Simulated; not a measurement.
# ZrSiS: a Si atom hops into a vacancy

One Si atom is taken out of a 2×2×1 supercell of ZrSiS. How high is the barrier for its neighbour Si15, 2.57 Å away, to move into the hole? The program relaxes both ends, then the band.

All numbers below are computed with an electronic-structure code (DFT PBE, plane waves, PAW, scalar-relativistic, no spin polarisation).

## 1. Starting point

The cell holds 23 atoms (S8Si7Zr8): a = 7.186 Å, b = 7.186 Å, c = 8.167 Å, α = 90.00°, β = 90.00°, γ = 90.00°.

The empty site lies at (5.39, 1.80, 0.01) Å, and Si15 starts at (3.58, -0.01, -0.03) Å. All atoms were shaken by about 0.02 Å to break the symmetry.

Structure file:

```xyz
23
Lattice="7.1862 0.0000 0.0000 0.0000 7.1862 0.0000 0.0000 0.0000 8.1666" Properties=species:S:1:pos:R:3 pbc="T T T"
S     0.0174    1.7901    5.0706
S     1.7870   -0.0237    3.1121
Si   -0.0310   -0.0164    0.0088
Si    1.8024    1.7804   -0.0235
Zr   -0.0009    1.7904    2.2132
Zr    1.8192   -0.0073    5.9608
S    -0.0015    5.3802    5.0814
S     1.7587    3.6094    3.0650
Si    0.0099    3.5795   -0.0255
Si    1.7918    5.3896    0.0231
Zr   -0.0094    5.4174    2.1840
Zr    1.7922    3.5933    5.9283
S     3.6221    1.7918    5.0953
S     5.4036    0.0167    3.0617
Si    3.5795   -0.0136   -0.0326
Zr    3.6133    1.7932    2.2566
Zr    5.3832    0.0087    5.9288
S     3.5651    5.3712    5.0851
S     5.4067    3.6064    3.0885
Si    3.6086    3.5698    0.0122
Si    5.3916    5.3819   -0.0342
Zr    3.5735    5.4165    2.2543
Zr    5.4051    3.6057    5.9717
```

## 2. The band

crystal.atoms is the first end and neb.final_atoms the second, which differs in Si15 alone.

Contents of input.yaml:

```yaml
crystal:
  lattice:
    - [7.186192, 0.0, 0.0]
    - [0.0, 7.186192, 0.0]
    - [0.0, 0.0, 8.166588]
  atoms:
    - { symbol: S, position: [0.00242632, 0.24910481, 0.62089618] }
    - { symbol: S, position: [0.24866883, -0.00330298, 0.38107569] }
    - { symbol: Si, position: [-0.00431272, -0.00228684, 0.00107296] }
    - { symbol: Si, position: [0.25081542, 0.24775458, -0.00288241] }
    - { symbol: Zr, position: [-0.00012327, 0.24914169, 0.27100859] }
    - { symbol: Zr, position: [0.2531531, -0.00102116, 0.72990521] }
    - { symbol: S, position: [-0.00021095, 0.74867978, 0.62221868] }
    - { symbol: S, position: [0.24473429, 0.50226524, 0.37531361] }
    - { symbol: Si, position: [0.00137655, 0.49811338, -0.00311965] }
    - { symbol: Si, position: [0.24934474, 0.74999947, 0.0028274] }
    - { symbol: Zr, position: [-0.00131281, 0.7538633, 0.26743297] }
    - { symbol: Zr, position: [0.24938976, 0.50002766, 0.72592636] }
    - { symbol: S, position: [0.50403987, 0.24933373, 0.62392592] }
    - { symbol: S, position: [0.7519468, 0.00232962, 0.37490683] }
    - { symbol: Si, position: [0.49811149, -0.00189042, -0.00398993] }
    - { symbol: Zr, position: [0.50281475, 0.24953073, 0.27632147] }
    - { symbol: Zr, position: [0.74909842, 0.00120397, 0.72598644] }
    - { symbol: S, position: [0.49611078, 0.74743212, 0.62267652] }
    - { symbol: S, position: [0.75237498, 0.50184742, 0.37818526] }
    - { symbol: Si, position: [0.50216061, 0.49675175, 0.00149986] }
    - { symbol: Si, position: [0.75026645, 0.74891685, -0.00418608] }
    - { symbol: Zr, position: [0.49727353, 0.75374158, 0.27603336] }
    - { symbol: Zr, position: [0.75215541, 0.50175929, 0.73123185] }
kpoints:
  mp_grid: { grid: [2, 2, 2] }
magnetization:
  spin_polarized: false
scf:
  occupations: { method: cold, width: 0.15 }
hamiltonian:
  pseudopotentials: { kind: paw }
  xc: pbe
basis:
  ecutwfc: 420
neb:
  images: 3
  relax_end_points: true
  climbing: true
  f_tol: 0.1
  max_iterations: 40
  order_check: false
  final_atoms:
    - { symbol: S, position: [0.00242632, 0.24910481, 0.62089618] }
    - { symbol: S, position: [0.24866883, -0.00330298, 0.38107569] }
    - { symbol: Si, position: [-0.00431272, -0.00228684, 0.00107296] }
    - { symbol: Si, position: [0.25081542, 0.24775458, -0.00288241] }
    - { symbol: Zr, position: [-0.00012327, 0.24914169, 0.27100859] }
    - { symbol: Zr, position: [0.2531531, -0.00102116, 0.72990521] }
    - { symbol: S, position: [-0.00021095, 0.74867978, 0.62221868] }
    - { symbol: S, position: [0.24473429, 0.50226524, 0.37531361] }
    - { symbol: Si, position: [0.00137655, 0.49811338, -0.00311965] }
    - { symbol: Si, position: [0.24934474, 0.74999947, 0.0028274] }
    - { symbol: Zr, position: [-0.00131281, 0.7538633, 0.26743297] }
    - { symbol: Zr, position: [0.24938976, 0.50002766, 0.72592636] }
    - { symbol: S, position: [0.50403987, 0.24933373, 0.62392592] }
    - { symbol: S, position: [0.7519468, 0.00232962, 0.37490683] }
    - { symbol: Si, position: [0.75054683, 0.25092037, 0.00166354] }
    - { symbol: Zr, position: [0.50281475, 0.24953073, 0.27632147] }
    - { symbol: Zr, position: [0.74909842, 0.00120397, 0.72598644] }
    - { symbol: S, position: [0.49611078, 0.74743212, 0.62267652] }
    - { symbol: S, position: [0.75237498, 0.50184742, 0.37818526] }
    - { symbol: Si, position: [0.50216061, 0.49675175, 0.00149986] }
    - { symbol: Si, position: [0.75026645, 0.74891685, -0.00418608] }
    - { symbol: Zr, position: [0.49727353, 0.75374158, 0.27603336] }
    - { symbol: Zr, position: [0.75215541, 0.50175929, 0.73123185] }
```

Command:

```
> dft run input.yaml --threads 4 --pin off --max-ram 8192MiB --backend cpu --events-out ev --progress --plain --runs-dir out
```

Q: Predict the outcome of this session. Wanted: relaxation of the ends; barrier forwards; barrier backwards; second end relative to first; highest image.

The runs gave:

```
                    quantity                                                                   value
      relaxation of the ends  0.302 eV lower, moves up to 0.12 Å; 0.327 eV lower, moves up to 0.13 Å
            barrier forwards                                                                 0.97 eV
           barrier backwards                                                                 0.97 eV
second end relative to first                                                                0.000 eV
               highest image                                                   2 of 0 to 4, climbing
             band iterations                                                                       5
```

In words: The top lies 0.97 eV above the first end, or 37 kT at room temperature; with a typical attempt rate of 10^13 per second that is roughly 10^-3 events a second. The ends differ by 1 meV at most. The input switches the test of curvatures off, so the top was not shown to be a first-order saddle. The cell of 23 atoms is small, so the barrier is not converged with size.

The run behind this (23 atoms in its input) took 2.9 min of wall time on 4 threads of Intel Xeon Platinum 8488C (Sapphire Rapids), with a peak memory of 2.1 GiB. The host was shared, so the time is rough. The program was a development build.
